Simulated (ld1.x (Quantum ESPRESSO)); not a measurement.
# Pseudopotential generation for lutetium: ultrasoft, LDA (PW92)

Aim: build the potential from the settings below, then test how well it stands in for the atom: other configurations, scattering, ghost states and the plane-wave cutoff that it needs.

The numbers are computed with ld1.x (Quantum ESPRESSO) 7.5 (LDA (PW92), scalar-relativistic, spin-unpolarised reference atom).

### Step 1. Starting point

Typed settings, in words:

- element: lutetium (Lu, Z = 71)
- type: ultrasoft
- frozen core: [Kr] 4d10
- valence charge: 25
- reference configuration: 4f14 5s2 5p6 5d2 6s1 6p0
- partial waves: 5s (bound): rcut 1.60, rcutus 2.15 bohr; 6s (bound): rcut 1.60, rcutus 2.15 bohr; 5p (bound): rcut 2.30, rcutus 2.45 bohr; 6p (bound, empty): rcut 2.30, rcutus 2.45 bohr; 5d (bound): rcut 1.80, rcutus 2.50 bohr; 5d channel at 0.4 Ry: rcut 1.80, rcutus 2.50 bohr; 4f (bound): rcut 1.25, rcutus 1.35 bohr; 4f channel at 0.4 Ry: rcut 1.25, rcutus 1.35 bohr
- local potential: all-electron potential smoothed inside 2.05 bohr (lloc = -1)
- core correction: a·sin(br)/r model core inside 0.85 bohr
- augmentation charge: built from norm-conserving waves at rcut, not smoothed further

### Step 2. Generation

Contents of Lu.in:

```
 &input
   title='Lu', zed=71., rel=1, dft='PW', iswitch=3,
   config='[Xe] 4f14 5d2 6s1 6p0',
   nld=4, rlderiv=2.70, eminld=-6.0, emaxld=5.0, deld=0.02
 /
 &inputp
   pseudotype=3, tm=.true., lloc=-1, rcloc=2.05,
   nlcc=.true., rcore=0.85,
   file_pseudopw='Lu.UPF', file_wfcaegen='ae.wfc', file_wfcncgen='nc.wfc', file_beta='beta', file_chi='chi', file_wfcusgen='us.wfc'
 /
8
5S  1  0   2.00   0.00  1.60  2.15  0.0
6S  2  0   1.00   0.00  1.60  2.15  0.0
5P  2  1   6.00   0.00  2.30  2.45  0.0
6P  3  1   0.00   0.00  2.30  2.45  0.0
5D  3  2   2.00   0.00  1.80  2.50  0.0
5D  3  2   0.00   0.40  1.80  2.50  0.0
4F  4  3  14.00   0.00  1.25  1.35  0.0
4F  4  3   0.00   0.40  1.25  1.35  0.0
 &test
   configts(1)='4f14 5s2 5p6 5d2 6s1 6p0'
 /
```

On the command line:

```
$ ld1.x < Lu.in > Lu.out
```

Output in Lu.out (without the banner and most projector matrices):

```text
     Program LD1 v.7.5
     --------------------------- All-electron run ----------------------------

     Lu
     scalar relativistic calculation

     atomic number is 71.00
     dft =PW   lsd =0 sic =0 latt =0  beta=0.20 tr2=1.0E-14
     Exchange-correlation= PW
                           (   1   4   0   0   0   0   0)
     mesh =1271 r(mesh) = 100.71756 a.u. xmin = -7.00 dx = 0.01250
     1 Ry =  13.60569312 eV, c = 137.03599908

     n l     nl                  e(Ry)          e(Ha)          e(eV)
     1 0     1S 1( 2.00)     -4644.4211     -2322.2105    -63190.5682
     2 0     2S 1( 2.00)      -790.6136      -395.3068    -10756.8458
     2 1     2P 1( 6.00)      -695.7793      -347.8897     -9466.5597
     3 0     3S 1( 2.00)      -179.0755       -89.5378     -2436.4465
     3 1     3P 1( 6.00)      -150.6219       -75.3109     -2049.3151
     4 0     4S 1( 2.00)       -35.5440       -17.7720      -483.6010
     4 1     4P 1( 6.00)       -26.2027       -13.1013      -356.5053
     3 2     3D 1(10.00)      -116.4055       -58.2027     -1583.7774
     5 0     5S 1( 2.00)        -4.4220        -2.2110       -60.1650
     5 1     5P 1( 6.00)        -2.2662        -1.1331       -30.8333
     4 2     4D 1(10.00)       -14.0189        -7.0095      -190.7373
     4 3     4F 1(14.00)        -0.6488        -0.3244        -8.8278
     5 2     5D 1( 2.00)        -0.1090        -0.0545        -1.4829
     6 0     6S 1( 1.00)        -0.3367        -0.1684        -4.5816
     6 1     6P 1( 0.00)        -0.1009        -0.0505        -1.3732

     final scf error:  2.1E-15 reached in  34 iterations

     Etot =  -29108.822616 Ry,  -14554.411308 Ha, -396045.707685 eV

     Ekin =   31803.234404 Ry,   15901.617202 Ha,  432705.047621 eV
     Encl =  -71757.578188 Ry,  -35878.789094 Ha, -976311.588072 eV
     Eh   =   11428.253916 Ry,    5714.126958 Ha,  155489.315708 eV
     Exc  =    -582.732748 Ry,    -291.366374 Ha,   -7928.482942 eV

     normalization and overlap integrals

     s(1S/1S) =  1.000000  <r> =   0.0193  <r2> =    0.0005  r(max) =   0.0121
     s(2S/2S) =  1.000000  <r> =   0.0819  <r2> =    0.0079  r(max) =   0.0698
     s(2P/2P) =  1.000000  <r> =   0.0729  <r2> =    0.0065  r(max) =   0.0564
     s(3S/3S) =  1.000000  <r> =   0.2128  <r2> =    0.0518  r(max) =   0.1969
     s(3P/3P) =  1.000000  <r> =   0.2125  <r2> =    0.0523  r(max) =   0.1944
     s(4S/4S) =  1.000000  <r> =   0.4782  <r2> =    0.2583  r(max) =   0.4437
     s(4P/4P) =  1.000000  <r> =   0.5081  <r2> =    0.2939  r(max) =   0.4664
     s(3D/3D) =  1.000000  <r> =   0.1925  <r2> =    0.0435  r(max) =   0.1572
     s(5S/5S) =  1.000000  <r> =   1.1720  <r2> =    1.5488  r(max) =   1.0380
     s(5P/5P) =  1.000000  <r> =   1.4008  <r2> =    2.2413  r(max) =   1.1910
     s(4D/4D) =  1.000000  <r> =   0.5477  <r2> =    0.3484  r(max) =   0.4782
     s(4F/4F) =  1.000000  <r> =   0.7261  <r2> =    0.7067  r(max) =   0.4664
     s(5D/5D) =  1.000000  <r> =   3.1339  <r2> =   12.8405  r(max) =   1.9152
     s(6S/6S) =  1.000000  <r> =   3.6926  <r2> =   15.6109  r(max) =   3.0797
     s(6P/6P) =  1.000000  <r> =   5.5341  <r2> =   35.6401  r(max) =   4.4252

     ------------------------ End of All-electron run ------------------------

     --------------------- Generating US pseudopotential ---------------------

      Generating local potential from pseudized AE potential:
      Matching radius rcloc =   2.0500

      Local pseudo, rcloc= 2.039 Estimated cut-off energy=     5.99 Ry

      Computing core charge for nlcc:

       r > 0.86 : true rho core
       r < 0.86 : rho core = a sin(br)/r    a=  21.71  b=   3.18

      Integrated core pseudo-charge :   7.29

      Wfc   5S  rcut= 1.588  Using Troullier-Martins method
      Wfc-us  5S rcutus= 2.143  Estimated cut-off energy=    12.36 Ry

      Wfc   6S  rcut= 1.588  Using Troullier-Martins method
      Wfc-us  6S rcutus= 2.143  Estimated cut-off energy=    25.20 Ry

      Wfc   5P  rcut= 2.310  Using Troullier-Martins method
      Wfc-us  5P rcutus= 2.429  Estimated cut-off energy=    14.64 Ry

      Wfc   6P  rcut= 2.310  Using Troullier-Martins method
      Wfc-us  6P rcutus= 2.429  Estimated cut-off energy=    27.43 Ry

      Wfc   5D  rcut= 1.799  Using Troullier-Martins method
      Wfc-us  5D rcutus= 2.490  Estimated cut-off energy=    18.17 Ry

      Wfc   5D  rcut= 1.799  Using Troullier-Martins method
      Wfc-us  5D rcutus= 2.490  Estimated cut-off energy=    20.13 Ry

      Wfc   4F  rcut= 1.237  Using Troullier-Martins method
      Wfc-us  4F rcutus= 1.367  Estimated cut-off energy=    85.90 Ry

      Wfc   4F  rcut= 1.237  Using Troullier-Martins method
      Wfc-us  4F rcutus= 1.367  Estimated cut-off energy=   133.76 Ry

     ------------------- End of pseudopotential generation -------------------

     [... the all-electron block is printed once more ...]


     Computing logarithmic derivative in   2.70091

       Warning: n=3, l=1 expected 1 nodes, found 2
       Setting wfc to zero for this iteration
       (This warning will only be printed once per wavefunction)

       Zero norm: self consistency problem; state:  6 (l=  1, j=0.0)
     Computing logarithmic derivative in   2.70091
     Computing the partial wave expansion
     R is outside the sphere for l=    0 j= 0.00
     R is outside the sphere for l=    0 j= 0.00
     R is outside the sphere for l=    1 j= 0.00
     R is outside the sphere for l=    1 j= 0.00
     R is outside the sphere for l=    2 j= 0.00
     R is outside the sphere for l=    2 j= 0.00
     R is outside the sphere for l=    3 j= 0.00
     R is outside the sphere for l=    3 j= 0.00

     ---------------------- Testing the pseudopotential ----------------------

     Lu
     scalar relativistic calculation

     atomic number is 71.00   valence charge is 25.00
     dft =PW   lsd =0 sic =0 latt =0  beta=0.20 tr2=1.0E-14
     mesh =1271 r(mesh) = 100.71756 xmin = -7.00 dx = 0.01250

     n l     nl             e AE (Ry)        e PS (Ry)    De AE-PS (Ry)
     4 3     4F   1(14.00)       -0.64883       -0.71567        0.06684  !
     1 0     5S   1( 2.00)       -4.42205       -4.46695        0.04490  !
     2 1     5P   1( 6.00)       -2.26621       -2.30596        0.03975  !
     3 2     5D   1( 2.00)       -0.10899       -0.13276        0.02377  !
     2 0     6S   1( 1.00)       -0.33674       -0.27400       -0.06274  !
     3 1     6P   1( 0.00)       -0.10093       -0.10093        0.00000

     eps = 3.9E-15  iter = 30

     Etot =  -29108.822616 Ry,  -14554.411308 Ha, -396045.707685 eV
     Etotps =  -547.995968 Ry,    -273.997984 Ha,   -7455.864973 eV

     Ekin =      80.825971 Ry,      40.412986 Ha,    1099.693359 eV
     Encl =   -1116.740492 Ry,    -558.370246 Ha,  -15194.028426 eV
     Ehrt =     509.713376 Ry,     254.856688 Ha,    6935.003772 eV
     Ecxc =     -71.440247 Ry,     -35.720123 Ha,    -971.994076 eV
     (Ecc =     -15.028593 Ry,      -7.514296 Ha,    -204.474418 eV)
     Epseu=      49.645423 Ry,      24.822712 Ha,     675.460397 eV

     ---------------------- End of pseudopotential test ----------------------
```

Wall time 3.9 s (1 thread of Intel Xeon 6975P-C, shared host). This counts the later configuration tests of the new file too.

Partial waves on a coarse radial grid (AE all-electron, PS pseudo):

```csv
r (bohr),6s AE,6s PS
0.125,0.0822,0.2115
0.250,-0.0224,0.4021
0.375,-0.1613,0.5537
0.500,-0.0693,0.6534
0.625,0.0917,0.6946
0.750,0.2119,0.6783
0.875,0.2626,0.6113
1.000,0.2525,0.5056
1.125,0.1997,0.3754
1.250,0.1216,0.2353
1.375,0.0315,0.0978
1.500,-0.0611,-0.0281
1.625,-0.1504,-0.1377
1.750,-0.2327,-0.2297
1.875,-0.3062,-0.3062
2.000,-0.3699,-0.3701
2.125,-0.4240,-0.4240
2.250,-0.4687,-0.4687
2.375,-0.5048,-0.5048
2.500,-0.5329,-0.5329
2.625,-0.5539,-0.5539
2.750,-0.5687,-0.5687
2.875,-0.5778,-0.5778
3.000,-0.5821,-0.5821
3.125,-0.5823,-0.5823
3.250,-0.5789,-0.5789
```

### Step 3. Configuration tests

Contents of Lu.test.in:

```
 &input
   title='Lu', zed=71., rel=1, dft='PW', iswitch=2,
   config='[Xe] 4f14 5d2 6s1 6p0'
 /
 &test
   file_pseudo='Lu.UPF', nconf=10,
   configts(1)='4f14 5s2 5p6 5d2 6s1 6p0',
   configts(2)='4f14 5s2 5p6 5d1 6s2 6p0',
   configts(3)='4f14 5s2 5p6 5d1 6s1 6p0',
   configts(4)='4f14 5s2 5p6 5d1 6s0 6p0',
   configts(5)='4f14 5s2 5p6 5d1.5 6s1.5 6p0',
   configts(6)='4f13 5s2 5p6 5d1 6s2 6p0',
   configts(7)='4f13 5s2 5p6 5d0 6s0 6p0',
   configts(8)='4f14 5s1 5p6 5d1 6s2 6p0',
   configts(9)='4f14 5s2 5p6 5d2 6s1 6p0', lsdts(9)=1,
   configts(10)='4f14 5s2 5p6 5d1 6s2 6p0', lsdts(10)=1
 /
```

On the command line:

```
$ ld1.x < Lu.test.in > Lu.test.out
```

Lu.test.out, the pseudopotential blocks, each with the warnings that came before it:

```text
     Warning: n=3, l=1 expected 1 nodes, found 2
     ---------------------- Testing the pseudopotential ----------------------

     Lu
     scalar relativistic calculation

     atomic number is 71.00   valence charge is 25.00
     dft =PW   lsd =0 sic =0 latt =0  beta=0.20 tr2=1.0E-14
     mesh =1271 r(mesh) = 100.71756 xmin = -7.00 dx = 0.01250

     n l     nl             e AE (Ry)        e PS (Ry)    De AE-PS (Ry)
     4 3     4F   1(14.00)       -0.64883       -0.71567        0.06684  !
     1 0     5S   1( 2.00)       -4.42205       -4.46695        0.04490  !
     2 1     5P   1( 6.00)       -2.26621       -2.30596        0.03975  !
     3 2     5D   1( 2.00)       -0.10899       -0.13276        0.02377  !
     2 0     6S   1( 1.00)       -0.33674       -0.27400       -0.06274  !
     3 1     6P   1( 0.00)       -0.10093       -0.10093        0.00000

     eps = 4.0E-15  iter = 30

     Etot =  -29108.822616 Ry,  -14554.411308 Ha, -396045.707685 eV
     Etotps =  -547.995968 Ry,    -273.997984 Ha,   -7455.864973 eV

     Ekin =      80.825971 Ry,      40.412986 Ha,    1099.693359 eV
     Encl =   -1116.740492 Ry,    -558.370246 Ha,  -15194.028426 eV
     Ehrt =     509.713376 Ry,     254.856688 Ha,    6935.003773 eV
     Ecxc =     -71.440247 Ry,     -35.720123 Ha,    -971.994076 eV
     (Ecc =     -15.028593 Ry,      -7.514296 Ha,    -204.474418 eV)
     Epseu=      49.645423 Ry,      24.822712 Ha,     675.460397 eV

     ---------------------- End of pseudopotential test ----------------------

     Warning: n=1, l=0 expected 0 nodes, found 1
     Warning: n=4, l=3 expected 0 nodes, found 1
     ---------------------- Testing the pseudopotential ----------------------

     Lu
     [...]
     n l     nl             e AE (Ry)        e PS (Ry)    De AE-PS (Ry)
     4 3     4F   1(14.00)       -0.72105       -0.86983        0.14878  !
     1 0     5S   1( 2.00)       -4.49785       -4.61636        0.11852  !
     2 1     5P   1( 6.00)       -2.33630       -2.44407        0.10778  !
     3 2     5D   1( 1.00)       -0.14087       -0.20757        0.06670  !
     2 0     6S   1( 2.00)       -0.35291       -0.30651       -0.04639  !
     3 1     6P   1( 0.00)       -0.10264       -0.10498        0.00234

     eps = 7.9E-15  iter = 41

     Etot =  -29109.043066 Ry,  -14554.521533 Ha, -396048.707066 eV
     Etotps =  -548.118197 Ry,    -274.059098 Ha,   -7457.527982 eV
     dEtot_ae =      -0.220450 Ry
     dEtot_ps =      -0.122229 Ry,   Delta E=      -0.098222 Ry

     [...]
     ---------------------- End of pseudopotential test ----------------------

     ---------------------- Testing the pseudopotential ----------------------

     Lu
     [...]
     n l     nl             e AE (Ry)        e PS (Ry)    De AE-PS (Ry)
     4 3     4F   1(14.00)       -1.22207       -1.32805        0.10598  !
     1 0     5S   1( 2.00)       -4.99956       -5.07720        0.07764  !
     2 1     5P   1( 6.00)       -2.83723       -2.90562        0.06839  !
     3 2     5D   1( 1.00)       -0.59892       -0.64211        0.04319  !
     2 0     6S   1( 1.00)       -0.77079       -0.68533       -0.08546  !
     3 1     6P   1( 0.00)       -0.45312       -0.42973       -0.02339  !

     eps = 6.5E-15  iter = 23

     Etot =  -29108.486371 Ry,  -14554.243185 Ha, -396041.132836 eV
     Etotps =  -547.625813 Ry,    -273.812907 Ha,   -7450.828760 eV
     dEtot_ae =       0.336245 Ry
     dEtot_ps =       0.370155 Ry,   Delta E=      -0.033910 Ry

     [...]
     ---------------------- End of pseudopotential test ----------------------

     ---------------------- Testing the pseudopotential ----------------------

     Lu
     [...]
     n l     nl             e AE (Ry)        e PS (Ry)    De AE-PS (Ry)
     4 3     4F   1(14.00)       -1.81144       -1.85712        0.04569  !
     1 0     5S   1( 2.00)       -5.59036       -5.61003        0.01967  !
     2 1     5P   1( 6.00)       -3.42453       -3.43768        0.01316  !
     3 2     5D   1( 1.00)       -1.12725       -1.13139        0.00414
     2 0     6S   1( 0.00)       -1.22526       -1.07898       -0.14628  !
     3 1     6P   1( 0.00)       -0.83807       -0.76827       -0.06981  !

     eps = 5.3E-16  iter = 14

     Etot =  -29107.489341 Ry,  -14553.744670 Ha, -396027.567548 eV
     Etotps =  -546.741244 Ry,    -273.370622 Ha,   -7438.793580 eV
     dEtot_ae =       1.333275 Ry
     dEtot_ps =       1.254724 Ry,   Delta E=       0.078551 Ry

     [...]
     ---------------------- End of pseudopotential test ----------------------

     ---------------------- Testing the pseudopotential ----------------------

     Lu
     [...]
     n l     nl             e AE (Ry)        e PS (Ry)    De AE-PS (Ry)
     4 3     4F   1(14.00)       -0.68011       -0.78372        0.10360  !
     1 0     5S   1( 2.00)       -4.45508       -4.53292        0.07785  !
     2 1     5P   1( 6.00)       -2.29663       -2.36694        0.07031  !
     3 2     5D   1( 1.50)       -0.12179       -0.16456        0.04277  !
     2 0     6S   1( 1.50)       -0.34288       -0.28792       -0.05496  !
     3 1     6P   1( 0.00)       -0.10055       -0.10055        0.00000

     eps = 8.8E-15  iter = 25

     Etot =  -29108.934805 Ry,  -14554.467402 Ha, -396047.234089 eV
     Etotps =  -548.062355 Ry,    -274.031178 Ha,   -7456.768215 eV
     dEtot_ae =      -0.112189 Ry
     dEtot_ps =      -0.066387 Ry,   Delta E=      -0.045802 Ry

     [...]
     ---------------------- End of pseudopotential test ----------------------
```

5 tests gave no usable energy difference (4f13 5s2 5p6 5d1 6s2 6p0; 4f13 5s2 5p6 5d0 6s0 6p0; 4f14 5s1 5p6 5d1 6s2 6p0); the test run stopped with "negative norm?".

Energies count from the reference configuration 4f14 5s2 5p6 5d2 6s1 6p0; the error is all-electron less pseudo. A star marks tests that logged a warning.

```csv
valence configuration,charge,ΔE all-electron (eV),error AE − PS (meV)
4f14 5s2 5p6 5d1 6s2 6p0 *,0,-2.999,-1336
4f14 5s2 5p6 5d1 6s1 6p0,+1,4.575,-461
4f14 5s2 5p6 5d1 6s0 6p0,+2,18.140,+1069
4f14 5s2 5p6 5d1.5 6s1.5 6p0,0,-1.526,-623
```

### Step 4. Does it scatter like the atom?

Taken from the files of the generation run. The phase is arctan(r·u′/u) with u = r·R, unwrapped, with energies in Ry. A pole is an energy at which the radial function vanishes at the test radius. The pseudo phase is shifted by a multiple of π to meet the all-electron one at the reference energy. Levels narrower than the energy grid can be missing from the poles. Left out: p, where the overlap operator is not positive , so their phases aren't trusted. The last column is the largest difference on the grid between −1 and +1 Ry.

| channel | radius (bohr) | reference (Ry) | poles AE | poles PS | window around the reference with phases within 0.05 rad (Ry) | largest difference near zero (rad) |
| --- | --- | --- | --- | --- | --- | --- |
| s | 2.70 | -0.34 | -4.38, 2.70 | -4.43, 1.93 | not even at the reference energy | 1.003 |
| d | 2.70 | -0.11 | 0.82 | 0.78, 4.05 | not even at the reference energy | 0.121 |
| f | 2.70 | -0.65 | -0.63, 4.09 | -0.70, -0.15 | not even at the reference energy | 3.124 |

Phases (rad) along the scan:

```csv
E (Ry),f AE,f PS,d AE,d PS
-6.00,1.429,1.429,1.417,1.417
-5.48,1.423,1.423,1.410,1.410
-4.96,1.417,1.417,1.401,1.401
-4.44,1.410,1.409,1.391,1.391
-3.92,1.401,1.401,1.379,1.378
-3.40,1.391,1.391,1.363,1.362
-2.88,1.379,1.379,1.343,1.342
-2.36,1.364,1.364,1.315,1.313
-1.84,1.345,1.345,1.273,1.270
-1.32,1.317,1.317,1.200,1.194
-0.80,1.234,1.180,1.026,1.008
-0.28,-1.858,-1.868,0.205,0.084
0.24,-1.938,-5.061,-1.260,-1.295
0.76,-2.062,-5.163,-1.554,-1.565
1.28,-2.344,-5.355,-1.677,-1.685
1.80,-3.184,-5.829,-1.776,-1.788
2.32,-4.132,-6.779,-1.903,-1.944
2.84,-4.463,-7.360,-2.154,-2.444
3.36,-4.604,-7.588,-2.921,-4.167
3.88,-4.686,-7.701,-4.003,-4.640
4.40,-4.748,-7.768,-4.372,-4.843
4.92,-4.804,-7.815,-4.515,-5.106
```

### Step 5. Plane-wave convergence, by spherical Bessel functions

A separate test, outside the generator: the pseudo-atom's Hamiltonian at the reference potential is diagonalised in spherical Bessel functions j_l(qr) that vanish at 20 bohr, with q² up to the cutoff.

Even at 400 Ry an occupied level stays 1170 mRy from its reference, so no cutoffs are read; the levels have long settled, so the basis size isn't the cause: the level found isn't the valence state, or the test fails for this file. The overlap operator is not positive in p (lowest eigenvalue -2.686), so the test is not defined there. The ghost test is not conclusive.

### Step 6. What came out

| quantity | value |
| --- | --- |
| cutoffs | not determined |
| bound ghosts | not determined |
| largest miss of a reference level | 909 meV (4f) |
| largest test error (AE − PS) | -1336 meV, for 4f14 5s2 5p6 5d1 6s2 6p0 (one of 2 tests with a warning) (5 tests unsolved) |
| largest phase difference near zero energy, channels read | 3.124 rad |
| lowest eigenvalue of the overlap (Bessel basis) | -2.686 (p) |

The overlap operator is not positive definite in p, so a plane-wave run would break down once the basis is large enough. Already in the reference configuration the 4f level is off by 909 meV. By total energies transferability is poor: the largest error is 1336 meV on 3.0 eV, for 4f14 5s2 5p6 5d1 6s2 6p0. The test run broke off, so later configurations gave nothing; the verdict rests on few tests. Even at 400 Ry an occupied level stays 1170 mRy from its reference, so no cutoffs are read; the levels have long settled, so the basis size isn't the cause: the level found isn't the valence state, or the test fails for this file. Ghosts could not be judged. Near zero energy the largest phase difference among the channels read is 3.12 rad, in the f channel. A step near π is an extra or missing state, not a misfit of shape. In the s channel the atom's pole at 2.70 Ry sits lower, at 1.93 Ry, in the pseudo curve. The pseudo curves have a pole with no partner nearby in the atom's: f at -0.15 Ry. These are tests on the free atom; a crystal test is still owed.
